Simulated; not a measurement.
# C2H6SSi2: the cost of one run

All numbers below are computed with an electronic-structure code (RKS B3LYP-D4/STO-3G).

**1. The system as given**

Bond lengths: C1–C2 1.297 Å, C2–Si3 1.883 Å, Si3–Si4 2.235 Å, C2–S5 1.784 Å, Si4–S5 2.193 Å, C1–H6 1.082 Å, C1–H7 1.132 Å, Si3–H8 1.435 Å, Si3–H9 1.556 Å, Si4–H10 1.413 Å, Si4–H11 1.519 Å. Angles (14 of 19 angles, heavy atoms first): C1–C2–Si3 130.0°, C1–C2–S5 128.5°, Si3–C2–S5 101.6°, C2–Si3–Si4 82.9°, Si3–Si4–S5 79.8°, C2–S5–Si4 86.4°, C2–C1–H6 126.9°, C2–C1–H7 120.0°, C2–Si3–H8 114.2°, C2–Si3–H9 111.5°, Si4–Si3–H8 120.5°, Si4–Si3–H9 114.9°, Si3–Si4–H10 119.6°, Si3–Si4–H11 113.9°.

Structure file:

```xyz
11

C    -0.6871    1.9379    0.4843
C    -0.4873    0.7433    0.0210
Si    0.1580   -0.7985    0.8893
Si    0.7651   -1.3748   -1.1835
S    -0.7619    0.1337   -1.6329
H    -0.5442    2.2722    1.5035
H    -1.1159    2.7414   -0.1876
H    -0.8489   -1.5461    1.5873
H     1.3378   -0.4618    1.8469
H     2.0332   -0.9867   -1.6720
H     0.2165   -2.7176   -1.6356
```

**2. Relaxing the start**

Contents of input.yaml:

```yaml
crystal:
  periodic: [false, false, false]
  atoms:
    - { symbol: C, position_ang: [-0.6871, 1.9379, 0.4843] }
    - { symbol: C, position_ang: [-0.4873, 0.7433, 0.021] }
    - { symbol: Si, position_ang: [0.158, -0.7985, 0.8893] }
    - { symbol: Si, position_ang: [0.7651, -1.3748, -1.1835] }
    - { symbol: S, position_ang: [-0.7619, 0.1337, -1.6329] }
    - { symbol: H, position_ang: [-0.5442, 2.2722, 1.5035] }
    - { symbol: H, position_ang: [-1.1159, 2.7414, -0.1876] }
    - { symbol: H, position_ang: [-0.8489, -1.5461, 1.5873] }
    - { symbol: H, position_ang: [1.3378, -0.4618, 1.8469] }
    - { symbol: H, position_ang: [2.0332, -0.9867, -1.672] }
    - { symbol: H, position_ang: [0.2165, -2.7176, -1.6356] }
basis:
  gaussian: { orbitals: STO-3G }
hamiltonian:
  xc: b3lyp
  dispersion: d4
relax:
  f_tol: 0.02
  max_steps: 40
scf:
  lower_state_search: "off"
```

Launch:

```sh
$ dft run input.yaml --threads 1 --pin off --max-ram 2048MiB --backend cpu --events-out ev --progress --plain --runs-dir out
```

**Question.** How long does this run take on 1 thread of Arm Neoverse V2, shared host, and how much memory does it need?

About 16 s, with a peak of 0.12 GiB.
